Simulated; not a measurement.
# KI: a listed cell, distorted in several ways

Computed with an electronic-structure code (DFT PBE, scalar-relativistic, plane waves, PAW, unless a step's input says otherwise).

## Step 1: Starting point

Symmetry: Pm-3m, No. 221, cubic system. The conventional cell has a = 4.291 Å, b = 4.291 Å, c = 4.291 Å, α = 90.00°, β = 90.00°, γ = 90.00°. K (site symmetry m-3m) has 8 I at 3.72 Å as nearest neighbours. I (site symmetry m-3m) is surrounded by 8 K at 3.72 Å.

Coordinates:

```xyz
2
Lattice="4.2912 0.0000 0.0000 0.0000 4.2912 0.0000 0.0000 0.0000 4.2912" Properties=species:S:1:pos:R:3 pbc="T T T"
K     0.0000    0.0000    0.0000
I     2.1456    2.1456    2.1456
```

The structure comes from the Materials Project (structure only).

## Step 2: One atom moved

Against the listed cell: atom 2 (I) moved by 0.09 Å.

Input file input.yaml:

```yaml
crystal:
  lattice:
    - [4.29119666, 0.0, 0.0]
    - [0.0, 4.29119666, 0.0]
    - [0.0, 0.0, 4.29119666]
  atoms:
    - { symbol: K, position: [0.0, 0.0, 0.0] }
    - { symbol: I, position: [0.4839951404, 0.4909768759, 0.489886271] }
basis:
  ecutwfc: 420
kpoints:
  mp_grid: { grid: [6, 6, 6] }
hamiltonian:
  xc: pbe
scf:
  occupations: { method: gaussian, width: 0.02 }
output:
  forces: true
  stress: true
  eigenvalues: true
  write_density: true
  write_potential: true
  elf: true
  volumetric_format: npy
```

The run is started by

```
> dft run input.yaml --threads 1 --pin off --max-ram 1331MiB --backend cpu --events-out ev --progress --plain --runs-dir out
```

**Question.** How long does this run take on 1 thread of an x86-64 CPU, shared host, and how much memory does it need?

About 34 s, with a peak of 0.46 GiB.
